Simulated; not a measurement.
# KRb2AlBr6: the cost of one run

Method: DFT PBE, scalar-relativistic, plane waves, PAW.

### Step 1. The starting structure

The structure is cubic, space group Fm-3m (No. 225). Conventional cell: a = 11.334 Å, b = 11.334 Å, c = 11.334 Å, α = 90.00°, β = 90.00°, γ = 90.00°. Around K (site symmetry m-3m) lie 6 Br at 3.14 Å. Rb (site symmetry -43m) has 12 Br at 4.02 Å as nearest neighbours. Around Al (site symmetry m-3m) lie 6 Br at 2.53 Å. Br (site symmetry 4mm) has 1 Al at 2.53 Å and 1 K at 3.14 Å as nearest neighbours.

Structure file:

```
CELL_PARAMETERS angstrom
0.00000 5.66687 5.66687
5.66687 0.00000 5.66687
5.66687 5.66687 0.00000
ATOMIC_POSITIONS crystal
K 0.50000 0.50000 0.50000
Rb 0.75000 0.75000 0.75000
Rb 0.25000 0.25000 0.25000
Al 0.00000 0.00000 0.00000
Br 0.77716 0.22284 0.22284
Br 0.22284 0.22284 0.77716
Br 0.22284 0.77716 0.77716
Br 0.22284 0.77716 0.22284
Br 0.77716 0.22284 0.77716
Br 0.77716 0.77716 0.22284
```

Source of the structure: the Materials Project (structure only).

(A quick probe on a coarse mesh, which set the mesh and smearing, is not shown.)

### Step 3. The relaxation

Contents of input.yaml:

```yaml
crystal:
  lattice:
    - [0.0, 5.666869, 5.666869]
    - [5.666869, 0.0, 5.666869]
    - [5.666869, 5.666869, 0.0]
  atoms:
    - { symbol: K, position: [0.5, 0.5, 0.5] }
    - { symbol: Rb, position: [0.75, 0.75, 0.75] }
    - { symbol: Rb, position: [0.25, 0.25, 0.25] }
    - { symbol: Al, position: [0.0, 0.0, 0.0] }
    - { symbol: Br, position: [0.777164, 0.222836, 0.222836] }
    - { symbol: Br, position: [0.222836, 0.222836, 0.777164] }
    - { symbol: Br, position: [0.222836, 0.777164, 0.777164] }
    - { symbol: Br, position: [0.222836, 0.777164, 0.222836] }
    - { symbol: Br, position: [0.777164, 0.222836, 0.777164] }
    - { symbol: Br, position: [0.777164, 0.777164, 0.222836] }
basis:
  ecutwfc: 420
kpoints:
  mp_grid: { grid: [4, 4, 4] }
hamiltonian:
  xc: pbe
scf:
  occupations: { method: gaussian, width: 0.02 }
output:
  forces: true
  stress: true
  eigenvalues: true
  write_density: true
  write_potential: true
  elf: true
  volumetric_format: npy
relax:
  adjacent_minimum: "off"
  f_tol: 0.005
  max_steps: 80
  cell: { stress_tol: 0.05 }
```

On the command line:

```bash
$ dft run input.yaml --threads 2 --pin off --max-ram 5120MiB --backend cpu --events-out ev --progress --plain --runs-dir out
```

**Question.** How long does this run take on 2 threads of Arm Neoverse V1, shared host, and how much memory does it need?

About 12 s, with a peak of 0.64 GiB.
